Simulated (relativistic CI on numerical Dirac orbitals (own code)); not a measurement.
# Ions of plutonium: ground levels and radial parameters

Each member is run with a single configuration, to see the trend of ground level, magnetic moment, spin-orbit coupling and shell size.

Program: relativistic CI on numerical Dirac orbitals (own code) version 3. Level of theory: Dirac-Coulomb-Breit CI, KLI orbitals optimised for each configuration, model QED (radiative potential, 1s self-energy scaled to tabulated hydrogen-like ionisation energies), valence Slater integrals scaled by 0.9. These are calculated values, not measurements, unless marked.

**1. Starting point**

* members: Pu⁹⁺ [Xe] 4f14 5d10 5f3 6s2 6p2, Pu¹⁰⁺ [Xe] 4f14 5d10 5f2 6s2 6p2, Pu¹¹⁺ [Xe] 4f14 5d10 5f 6s2 6p2, Pu¹²⁺ [Xe] 4f14 5d10 6s2 6p2, Pu¹³⁺ [Xe] 4f14 5d10 6s2 6p, Pu¹⁵⁺ [Xe] 4f14 5d10 6s
* Slater scale: 0.9

**2. Pu⁹⁺, [Xe] 4f14 5d10 5f3 6s2 6p2**

The run's settings:

```ini
atom Pu  Z=94  charge=9  electrons=85
nucleus A=244  rms_radius_fm=5.8948
hamiltonian dirac-coulomb  breit=on  qed=on  c_scale=1
orbitals kli  potential=per-configuration
slater_scale 0.9
correlation none
mixing on
configurations
  [Xe] 4f14 5d10 5f3 6s2 6p2
end
```

On the command line:

```
$ python run_levels.py task.json out
```

The settings of every run stand in task.json; they run in order.

**3. Pu¹⁰⁺, [Xe] 4f14 5d10 5f2 6s2 6p2**

The run's settings:

```ini
atom Pu  Z=94  charge=10  electrons=84
nucleus A=244  rms_radius_fm=5.8948
hamiltonian dirac-coulomb  breit=on  qed=on  c_scale=1
orbitals kli  potential=per-configuration
slater_scale 0.9
correlation none
mixing on
configurations
  [Xe] 4f14 5d10 5f2 6s2 6p2
end
```

**4. Pu¹¹⁺, [Xe] 4f14 5d10 5f 6s2 6p2**

The run's settings:

```ini
atom Pu  Z=94  charge=11  electrons=83
nucleus A=244  rms_radius_fm=5.8948
hamiltonian dirac-coulomb  breit=on  qed=on  c_scale=1
orbitals kli  potential=per-configuration
slater_scale 0.9
correlation none
mixing on
configurations
  [Xe] 4f14 5d10 5f 6s2 6p2
end
```

**5. Pu¹²⁺, [Xe] 4f14 5d10 6s2 6p2**

The run's settings:

```ini
atom Pu  Z=94  charge=12  electrons=82
nucleus A=244  rms_radius_fm=5.8948
hamiltonian dirac-coulomb  breit=on  qed=on  c_scale=1
orbitals kli  potential=per-configuration
slater_scale 0.9
correlation none
mixing on
configurations
  [Xe] 4f14 5d10 6s2 6p2
end
```

**6. Pu¹³⁺, [Xe] 4f14 5d10 6s2 6p**

The run's settings:

```ini
atom Pu  Z=94  charge=13  electrons=81
nucleus A=244  rms_radius_fm=5.8948
hamiltonian dirac-coulomb  breit=on  qed=on  c_scale=1
orbitals kli  potential=per-configuration
slater_scale 0.9
correlation none
mixing on
configurations
  [Xe] 4f14 5d10 6s2 6p
end
```

**7. Pu¹⁵⁺, [Xe] 4f14 5d10 6s**

The run's settings:

```ini
atom Pu  Z=94  charge=15  electrons=79
nucleus A=244  rms_radius_fm=5.8948
hamiltonian dirac-coulomb  breit=on  qed=on  c_scale=1
orbitals kli  potential=per-configuration
slater_scale 0.9
correlation none
mixing on
configurations
  [Xe] 4f14 5d10 6s
end
```

(Steps that only read results are left out.)

Q: Predict the outcome of this session. Wanted: lowest levels; largest moment; <r>, first and last.

**Answer**, as computed:

```
           quantity                                                                                        value
      lowest levels  Pu⁹⁺ 4I°9/2 + 6K°, Pu¹⁰⁺ 3H4 + 5I, Pu¹¹⁺ 2F°5/2 + 4G°, Pu¹²⁺ 3P0, Pu¹³⁺ 2P°1/2, Pu¹⁵⁺ 2S1/2
     largest moment                                                                               3.72 μB (Pu⁹⁺)
<r>, first and last                                                                        5f 1.10, 6s 1.21 bohr
```

In words: The open shell changes along the series (5f, 6p, 6s), so ζ and <r> compare only within one shell. The largest moment belongs to Pu⁹⁺. For Pu⁹⁺, Pu¹⁰⁺, Pu¹¹⁺ the LS label holds under 70 % of the lowest level: spin-orbit coupling mixes terms.

Timing: 8 timed runs behind this took 0.07 to 0.24 s of wall time each (median 0.09 s), on one thread (processor not recorded).
